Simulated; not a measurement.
**Na: a line through a two-coordinate scan**

Program: an electronic-structure code. Level of theory: DFT PBE, scalar-relativistic, plane waves, PAW. These are calculated values, not measurements.

## Step 1: Starting point

Symmetry: P6_3/mmc, No. 194, hexagonal system. The conventional cell has a = 3.745 Å, b = 3.745 Å, c = 6.103 Å, α = 90.00°, β = 90.00°, γ = 120.00°. Na (site symmetry -6m2) is surrounded by 12 Na at 3.74 Å.

Structure file:

```
Na
1.0
     3.74500    0.00000    0.00000
    -1.87250    3.24326    0.00000
     0.00000    0.00000    6.10304
Na
2
Direct
  0.33333 0.66667 0.25000
  0.66667 0.33333 0.75000
```

It is the result of an earlier relaxation at this level (volume 37.06 Å³/atom; gap on the mesh: none (metal)).

## Step 2: What is varied

The energy is mapped over a normal mode and a strain (zone-centre modes of the cell shown) (x along [1 0 0], y along [1 2 0], z along [0 0 1] of the conventional cell).

First coordinate, amplitude of mode 4 (55 cm⁻¹), largest displacement in the unstrained cell: 7 values from −0.700 Å. Second coordinate, equal normal strain along x and y: 7 values from −4.00 %.

Nothing else is relaxed (the pattern is fixed in fractional coordinates). Energies count from the relaxed high-symmetry cell. Points are written as (first, second).

The modes come from a phonon run on the reference cell, made beforehand.

The patterns, per unit of each coordinate (Å):

| atom | x1 | y1 | z1 |
| --- | --- | --- | --- |
| Na1 | 1.000 | 0.000 | 0.000 |
| Na2 | -1.000 | 0.000 | 0.000 |

## Step 3: Grid point (−0.467 Å, −4.00 %)

File input.yaml:

```yaml
crystal:
  lattice:
    - [3.5951958532, 0.0, 0.0]
    - [-1.7975979266, 3.1135309404, 0.0]
    - [0.0, 0.0, 6.1030356778]
  atoms:
    - { symbol: Na, position: [0.2087136969, 0.6666666667, 0.25] }
    - { symbol: Na, position: [0.7912863031, 0.3333333333, 0.75] }
basis:
  ecutwfc: 520.0
kpoints:
  mp_grid: { grid: [15, 15, 8] }
hamiltonian:
  xc: pbe
scf:
  occupations: { method: gaussian, width: 0.15 }
output:
  forces: true
  stress: true
  eigenvalues: true
```

The run is started by

```sh
> dft run input.yaml --threads 1 --pin off --max-ram 2048MiB --backend cpu --events-out ev --progress --plain --runs-dir out
```

Q: Estimate wall time and peak memory on 1 thread of AMD EPYC 9R45 (Zen 5), shared host.

About 10 s, with a peak of 0.82 GiB.
